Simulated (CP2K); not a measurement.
# RbF (SMILES [F][Rb]) at PBE/DZVP-MOLOPT-SR-GTH (core potential), part 2 of 2

CP2K 2026.2. The steps go on from the part before.

## 3. The doublet cation at the same level

Input file calc.inp:

```
&GLOBAL
   PROJECT_NAME calc
   RUN_TYPE ENERGY
   PRINT_LEVEL MEDIUM
&END GLOBAL
&FORCE_EVAL
   METHOD Quickstep
   &DFT
      BASIS_SET_FILE_NAME BASIS_MOLOPT
      POTENTIAL_FILE_NAME GTH_POTENTIALS
      CHARGE 1
      MULTIPLICITY 2
      UNRESTRICTED_KOHN_SHAM T
      &QS
         METHOD GPW
         EPS_DEFAULT 1.0E-10
      &END QS
      &MGRID
         CUTOFF 400
         REL_CUTOFF 50
         NGRIDS 4
      &END MGRID
      &POISSON
         PERIODIC NONE
         POISSON_SOLVER MULTIPOLE
      &END POISSON
      &SCF
         SCF_GUESS ATOMIC
         EPS_SCF 1.0E-06
         MAX_SCF 30
         &OT ON
            MINIMIZER DIIS
            PRECONDITIONER FULL_SINGLE_INVERSE
         &END OT
         &OUTER_SCF
            EPS_SCF 1.0E-06
            MAX_SCF 8
         &END OUTER_SCF
      &END SCF
      # functional
      &XC
         &XC_FUNCTIONAL PBE
         &END XC_FUNCTIONAL
      &END XC
      # extra output
      &PRINT
         &MOMENTS
            PERIODIC F
            REFERENCE COM
            MAX_MOMENT 1
         &END MOMENTS
         &MO_CUBES
            NLUMO 1
            NHOMO -1
            WRITE_CUBE F
         &END MO_CUBES
         &HIRSHFELD OFF
         &END HIRSHFELD
      &END PRINT
   &END DFT
   # structure
   &SUBSYS
      # box in angstrom
      &CELL
         ABC [angstrom] 9.4 9.4 11.7
         PERIODIC NONE
      &END CELL
      &COORD
         F      0.000000     0.000000    -0.070970
         Rb     0.000000     0.000000     2.268560
      &END COORD
      &TOPOLOGY
         &CENTER_COORDINATES
         &END CENTER_COORDINATES
      &END TOPOLOGY
      &KIND F
         BASIS_SET DZVP-MOLOPT-SR-GTH-q7
         POTENTIAL GTH-PBE-q7
      &END KIND
      &KIND Rb
         BASIS_SET DZVP-MOLOPT-SR-GTH-q9
         POTENTIAL GTH-PBE-q9
      &END KIND
   &END SUBSYS
&END FORCE_EVAL
```

Run with:

```bash
OMP_NUM_THREADS=1 cp2k.psmp -i calc.inp > calc.out 2>&1
```

The log of the run:

```text
CP2K| version string:                                       CP2K version 2026.2
 CP2K| Input file name                                                  calc.inp

 GLOBAL| Basis set file name                                        BASIS_MOLOPT
 GLOBAL| Potential file name                                      GTH_POTENTIALS
 GLOBAL| Coordinate file name                                      __STD_INPUT__
 GLOBAL| Method name                                                        CP2K
 GLOBAL| Project name                                                       calc
 GLOBAL| Run type                                                         ENERGY
 GLOBAL| FFT library                                                       FFTW3
 GLOBAL| Diagonalization library                                       ScaLAPACK
 GLOBAL| Global print level                                               MEDIUM
 GLOBAL| Total number of message passing processes                             1
 GLOBAL| Number of threads for this process                                    1
 GLOBAL| CPU model name                                                  UNKNOWN

 CELL| Volume [angstrom^3]:                                          1033.812000
 CELL| Vector a [angstrom]:       9.400     0.000     0.000   |a| =     9.400000
 CELL| Vector b [angstrom]:       0.000     9.400     0.000   |b| =     9.400000
 CELL| Vector c [angstrom]:       0.000     0.000    11.700   |c| =    11.700000
 CELL| Angle (b,c), alpha [degree]:                                    90.000000
 CELL| Angle (a,c), beta  [degree]:                                    90.000000
 CELL| Angle (a,b), gamma [degree]:                                    90.000000
 CELL| Numerically orthorhombic:                                             YES
 CELL| Periodicity                                                          NONE

 GENERATE|  Preliminary Number of Bonds generated:                             0
 GENERATE|  Achieved consistency in connectivity generation.

 PW_GRID| Information for grid number                                          1
 PW_GRID| Cutoff [a.u.]                                                     23.3
 PW_GRID| spherical cutoff:                                                   NO
 PW_GRID|   Bounds   1              0      49                Points:          50
 PW_GRID|   Bounds   2              0      49                Points:          50
 PW_GRID|   Bounds   3              0      49                Points:          50
 PW_GRID| Volume element (a.u.^3)  0.5581E-01     Volume (a.u.^3)      6976.5093
 PW_GRID| Grid span                                                    HALFSPACE

 DFT| Spin unrestricted (spin-polarized) Kohn-Sham calculation               UKS
 DFT| Multiplicity                                                             2
 DFT| Number of spin states                                                    2
 DFT| Charge                                                                   1
 DFT| Self-interaction correction (SIC)                                       NO
 DFT| Cutoffs: density                                              1.000000E-10
 DFT|          gradient                                             1.000000E-10
 DFT|          tau                                                  1.000000E-10
 DFT|          cutoff_smoothing_range                               0.000000E+00
 DFT| XC density smoothing                                                  NONE
 DFT| XC derivatives                                                          PW

 FUNCTIONAL| PBE:

 QS| Method:                                                                 GPW
 QS| Density plane wave grid type                        NON-SPHERICAL FULLSPACE
 QS| Number of grid levels:                                                    4
 QS| Density cutoff [a.u.]:                                                200.0
 QS| Multi grid cutoff [a.u.]: 1) grid level                               200.0
 QS|                           2) grid level                                66.7
 QS|                           3) grid level                                22.2
 QS|                           4) grid level                                 7.4
 QS| Grid level progression factor:                                          3.0
 QS| Relative density cutoff [a.u.]:                                        25.0
 QS| Interaction thresholds: eps_pgf_orb:                                1.0E-05
 QS|                         eps_filter_matrix:                          0.0E+00
 QS|                         eps_core_charge:                            1.0E-12
 QS|                         eps_rho_gspace:                             1.0E-10
 QS|                         eps_rho_rspace:                             1.0E-10
 QS|                         eps_gvg_rspace:                             1.0E-05
 QS|                         eps_ppl:                                    1.0E-02
 QS|                         eps_ppnl:                                   1.0E-07

 ATOMIC KIND INFORMATION

  1. Atomic kind: F                                     Number of atoms:       1

     Orbital Basis Set                                     DZVP-MOLOPT-SR-GTH-q7

       Number of orbital shell sets:                                           1
       Number of orbital shells:                                               5
       Number of primitive Cartesian functions:                                5
[... 142 lines left out ...]
                                        Band Energy ::           -4.144744434921
[... 5 lines left out ...]
                                     Coulomb Energy ::           21.159818796404
[... 35 lines left out ...]
 Energy components [Hartree]           Total Energy ::          -23.938152144611
[... 5 lines left out ...]
                                          XC Energy ::           -3.585794498554
[... 54 lines left out ...]
  Step     Update method      Time    Convergence         Total energy    Change
[... 9 lines left out ...]
  Decoupling Energy:                                               0.0811265727
[... 9 lines left out ...]
  Decoupling Energy:                                               0.0811270321
[... 9 lines left out ...]
  Decoupling Energy:                                               0.0811227305
[... 9 lines left out ...]
  Decoupling Energy:                                               0.0811291706
[... 9 lines left out ...]
  Decoupling Energy:                                               0.0811310736
[... 9 lines left out ...]
  Decoupling Energy:                                               0.0811325658
[... 17 lines left out ...]
  outer SCF iter =    1 RMS gradient =   0.41E-03 energy =        -48.0285362728
[... 21 lines left out ...]
  Decoupling Energy:                                               0.0811400313
[... 9 lines left out ...]
  Decoupling Energy:                                               0.0811446332
[... 9 lines left out ...]
  Decoupling Energy:                                               0.0811493681
[... 9 lines left out ...]
  Decoupling Energy:                                               0.0811542015
[... 9 lines left out ...]
  Decoupling Energy:                                               0.0811591146
[... 9 lines left out ...]
  Decoupling Energy:                                               0.0811640906
[... 17 lines left out ...]
  Total energy:                                               -48.02911487602186
[... 21 lines left out ...]
  Decoupling Energy:                                               0.0811680822
[... 9 lines left out ...]
  Decoupling Energy:                                               0.0811731187
[... 9 lines left out ...]
  Decoupling Energy:                                               0.0811782092
[... 9 lines left out ...]
  Decoupling Energy:                                               0.0811833313
[... 9 lines left out ...]
  Decoupling Energy:                                               0.0811884810
[... 9 lines left out ...]
  Decoupling Energy:                                               0.0811936552
[... 17 lines left out ...]
  Exchange-correlation energy:                                 -8.13971825190959
[... 21 lines left out ...]
  Decoupling Energy:                                               0.0811977941
[... 9 lines left out ...]
  Decoupling Energy:                                               0.0812029620
[... 9 lines left out ...]
  Decoupling Energy:                                               0.0812068261
[... 9 lines left out ...]
  Decoupling Energy:                                               0.0812302982
[... 9 lines left out ...]
  Decoupling Energy:                                               0.0813024619
[... 9 lines left out ...]
  Decoupling Energy:                                               0.0813067115
[... 18 lines left out ...]
  Hartree energy:                                              42.98035967041628
[... 20 lines left out ...]
  Decoupling Energy:                                               0.0813102710
[... 9 lines left out ...]
  Decoupling Energy:                                               0.0813104921
[... 9 lines left out ...]
  Decoupling Energy:                                               0.0813110065
[... 1 line left out ...]
  Decoupling Energy:                                               0.0813110333
    12 OT SD       0.80E-01    2.3     0.00001225       -48.0319011323 -1.02E-07
  Decoupling Energy:                                               0.0813110271
    13 OT DIIS     0.80E-01    2.2     0.00001031       -48.0319011367 -4.45E-09
  Decoupling Energy:                                               0.0813110285
    14 OT DIIS     0.80E-01    2.3     0.00000377       -48.0319011624 -2.57E-08
  Decoupling Energy:                                               0.0813110307
    15 OT DIIS     0.80E-01    2.2     0.00000227       -48.0319011647 -2.32E-09
  Decoupling Energy:                                               0.0813110313
    16 OT SD       0.80E-01    2.2     0.00000150       -48.0319011649 -1.58E-10
  Decoupling Energy:                                               0.0813110296
    17 OT DIIS     0.80E-01    2.3     0.00000123       -48.0319011650 -6.41E-11
  Decoupling Energy:                                               0.0813110265
    18 OT DIIS     0.80E-01    2.3     0.00000053       -48.0319011651 -1.20E-10

  *** SCF run converged in    18 steps ***

  Electronic density on regular grids:        -14.9999999757        0.0000000243
  Core density on regular grids:               15.9999999989       -0.0000000011
  Total charge density on r-space grids:        1.0000000232
  Total charge density g-space grids:           1.0000000232

  Overlap energy of the core charge distribution:               0.00000000000000
  Self energy of the core charge distribution:               -110.94442891355496
  Core Hamiltonian energy:                                     28.06398106771752
  Hartree energy:                                              42.98088584302304
  Exchange-correlation energy:                                 -8.13233916225718

  Total energy:                                               -48.03190116507158

  outer SCF iter =    5 RMS gradient =   0.53E-06 energy =        -48.0319011651
  outer SCF loop converged in   5 iterations or  138 steps

  Integrated spin density:                                          1.0000000371
  Integrated absolute spin density:                                 1.0274033187
  Ideal and single determinant S**2 :                    0.750000       0.751383

 !-----------------------------------------------------------------------------!
                     Mulliken Population Analysis

 #  Atom  Element  Kind  Atomic population (alpha,beta) Net charge  Spin moment
       1     F        1         3.970372     3.011344     0.018284     0.959028
       2     Rb       2         4.029628     3.988656     0.981716     0.040972
 # Total charge and spin        8.000000     7.000000     1.000000     1.000000

 !-----------------------------------------------------------------------------!

 ELECTRIC/MAGNETIC MOMENTS
  Reference Point [Bohr]              8.88171282      8.88171282     12.46140980
  Charges
    Electronic=    -15.00000000    Core=    16.00000000    Total=     1.00000000
  Dipoles are based on the traditional operator.
  Dipole moment [Debye]
    X= -0.2817434E-04 Y=  0.1752690E-04 Z=  0.1956310E+01  Total=      1.9563103

  Eigenvalues of the occupied subspace spin            1
 ---------------------------------------------
      -1.40481663     -1.34020469     -0.82706991     -0.80794208
      -0.80794208     -0.69396010     -0.61625553     -0.61625549
 Fermi Energy [eV] :  -16.769165

  Eigenvalues of the occupied subspace spin            2
 ---------------------------------------------
      -1.40109064     -1.26693830     -0.81332052     -0.80701077
      -0.80701076     -0.58917064     -0.58917058
 Fermi Energy [eV] :  -16.032147

  Using OT eigensolver for additional unoccupied orbitals spin            1
  Lowest Eigenvalues of the unoccupied subspace spin            1
 -----------------------------------------------------
 OT| Eigensolver reached convergence in 33 iterations
      -0.22210626

  Using OT eigensolver for additional unoccupied orbitals spin            2
  Lowest Eigenvalues of the unoccupied subspace spin            2
 -----------------------------------------------------
 OT| Eigensolver reached convergence in 23 iterations
      -0.53609650

 HOMO - LUMO gap [eV] :   10.725346
 HOMO - LUMO gap [eV] :    1.444219

 ENERGY| Total FORCE_EVAL ( QS ) energy [hartree]            -48.031901165071581

 MEMORY| Estimated peak process memory [MiB]                                1100

 -------------------------------------------------------------------------------
 ----                             MULTIGRID INFO                            ----
 -------------------------------------------------------------------------------
 count for grid        1:           9205          cutoff [a.u.]          200.00
 count for grid        2:           4821          cutoff [a.u.]           66.67
 count for grid        3:           2567          cutoff [a.u.]           22.22
 count for grid        4:           1734          cutoff [a.u.]            7.41
 total gridlevel count  :          18327

 -------------------------------------------------------------------------------
 -                                                                             -
 -                                T I M I N G                                  -
 -                                                                             -
 -------------------------------------------------------------------------------
 SUBROUTINE                       CALLS  ASD         SELF TIME        TOTAL TIME
                                MAXIMUM       AVERAGE  MAXIMUM  AVERAGE  MAXIMUM
 CP2K                                 1  1.0    0.125    0.125  314.709  314.709
 qs_energies                          1  2.0    0.000    0.000  314.147  314.147
 scf_env_do_scf                       1  3.0    0.000    0.000  313.324  313.324
 scf_env_do_scf_inner_loop          138  4.0    0.011    0.011  303.592  303.592
 qs_ks_update_qs_env                143  5.0    0.001    0.001  267.331  267.331
 rebuild_ks_matrix                  138  6.0    0.000    0.000  267.323  267.323
 qs_ks_build_kohn_sham_matrix       138  7.0    0.017    0.017  267.323  267.323
 qs_vxc_create                      138  8.0    0.002    0.002  225.217  225.217
 xc_vxc_pw_create                   138  9.0    2.742    2.742  225.215  225.215
 fft_wrap_pw1pw2                   4565 10.4    0.079    0.079  191.745  191.745
 fft_wrap_pw1pw2_200               2903 11.9    0.882    0.882  184.604  184.604
 xc_rho_set_and_dset_create         138 10.0    2.827    2.827  134.376  134.376
 xc_pw_derive                      1656 11.0    0.015    0.015  115.496  115.496
 fft3d_s                           4566 12.4  114.660  114.660  114.679  114.679
 xc_functional_eval                 138 11.0    0.001    0.001   86.338   86.338
 -------------------------------------------------------------------------------

 -------------------------------------------------------------------------------
```

Wall time 5.3 min (1 thread of Arm Neoverse V1, shared host); peak memory 1.1 GiB.

## 4. Results

This closing draws on all 2 parts.

Level: PBE/DZVP-MOLOPT-SR-GTH (core potential).

| quantity | value |
| --- | --- |
| singlet RbF: total energy | -48.37771 Eh |
| singlet RbF: dipole moment | 8.07 D |
| singlet RbF: HOMO energy | -4.42 eV |
| singlet RbF: LUMO energy | -1.47 eV |
| singlet RbF: HOMO–LUMO gap | 2.95 eV |
| doublet cation: total energy | -48.03190 Eh |
| doublet cation: HOMO energy (highest over α and β) | -16.03 eV |
| doublet cation: LUMO energy (lowest over α and β) | -14.59 eV |
| doublet cation: ⟨S²⟩ | 0.751 |
| vertical ionisation energy (to the doublet cation) | 9.410 eV |

Removing an electron at fixed nuclei costs 9.41 eV (908 kJ/mol). The negative HOMO energy of the first species, 4.42 eV, lies 4.99 eV below that difference.
